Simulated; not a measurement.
# TiAl: relaxing cell and atoms

Aim: in TiAl, a structure type of another compound, with these elements put in, relax cell and atoms, then read levels, charges and fields where it ends.

Program: an electronic-structure code. Level of theory: DFT, r2SCAN, no spin polarisation, plane waves, PAW. These are calculated values, not measurements.

## Step 1: The system as given

Symmetry: Pm-3m, No. 221, cubic system. The conventional cell has a = 3.095 Å, b = 3.095 Å, c = 3.095 Å, α = 90.00°, β = 90.00°, γ = 90.00°. Al (site symmetry m-3m) is surrounded by 8 Ti at 2.68 Å. Ti (site symmetry m-3m) has 8 Al at 2.68 Å as nearest neighbours.

Coordinates:

```
Al Ti
1.0
     3.09536    0.00000    0.00000
     0.00000    3.09536    0.00000
     0.00000    0.00000    3.09536
Al Ti
1 1
Direct
  0.00000 0.00000 0.00000
  0.50000 0.50000 0.50000
```

The first density is read from a saved solution for the starting cell.

## Step 2: The walk to rest

The input, input.yaml:

```yaml
crystal:
  lattice:
    - [3.09536, 0.0, 0.0]
    - [0.0, 3.09536, 0.0]
    - [0.0, 0.0, 3.09536]
  atoms:
    - { symbol: Al, position: [0.0, 0.0, 0.0] }
    - { symbol: Ti, position: [0.5, 0.5, 0.5] }
  symmetry: { tolerance: 0.0003 }
kpoints:
  mp_grid: { grid: [11, 11, 11], shift: [0, 0, 0] }
magnetization:
  spin_polarized: false
scf:
  occupations: { method: fermi_dirac }
  lower_state_search: "off"
hamiltonian:
  pseudopotentials: { kind: paw }
  xc: r2scan
basis:
  ecutwfc: 500
  fft_grid_basis: typed
relax:
  max_steps: 40
  cell: { p_target: 0.0 }
  f_tol: 0.03
output:
  forces: true
  stress: true
  eigenvalues: true
  bader: true
  populations: true
  elf: true
  write_potential: true
  volumetric_format: npy
  dos:
    e_range: [-12, 8]
    de: 0.05
    projected: { site_lists: { Al: [Al], Ti: [Ti] } }
  write_density: true
checkpoint:
  read: saved_state
```

Started as:

```console
dft run input.yaml --threads 2 --pin off --max-ram 2560MiB --backend cpu --events-out ev --progress --plain --runs-dir out
```

Q: Predict the outcome of this session. Wanted: moves; energy gained; largest move; cell; volume; pressure at the end; character; Bader charges.

**Answer**, as computed:

| quantity | value |
| --- | --- |
| moves | 3 |
| energy gained | 34.2 meV/atom |
| largest move | 0.00 Å |
| space group (0.01 Å), before / after | Pm-3m / Pm-3m |
| cell | a = 3.173 Å, b = 3.173 Å, c = 3.173 Å, α = 90.00°, β = 90.00°, γ = 90.00° |
| volume | 15.97 Å³/atom (+7.7 %) |
| pressure at the end | 0.02 GPa |
| formation energy (elements from separate runs) | -0.31 eV/atom |
| character | metal |
| density of states, mean within 0.25 eV of the Fermi level | 2 per eV per cell |
| Bader charges | Al -0.72, Ti +0.72 e |

What this shows: The volume grew by 7.7 %, and the atoms end where they began within the cell; the energy fell by 34.2 meV per atom. With 48 symmetry operations imposed, the end may be a saddle point towards distortions that break them. The cell is metallic; within 0.25 eV of the Fermi level the density of states averages 2 per eV per cell, mostly Ti d (83 %). By Bader's partition Ti gives up most (+0.72 e) and Al takes most (-0.72 e). Set against separate runs on the elements (Al fcc, Ti hcp), it forms at -0.31 eV per atom, a bound cell by that test.

The run behind this (2 atoms in its input) needed 15 s of wall time on 2 threads of Arm Neoverse V1, with a peak memory of 0.39 GiB. The host was shared, and the program was a development build.
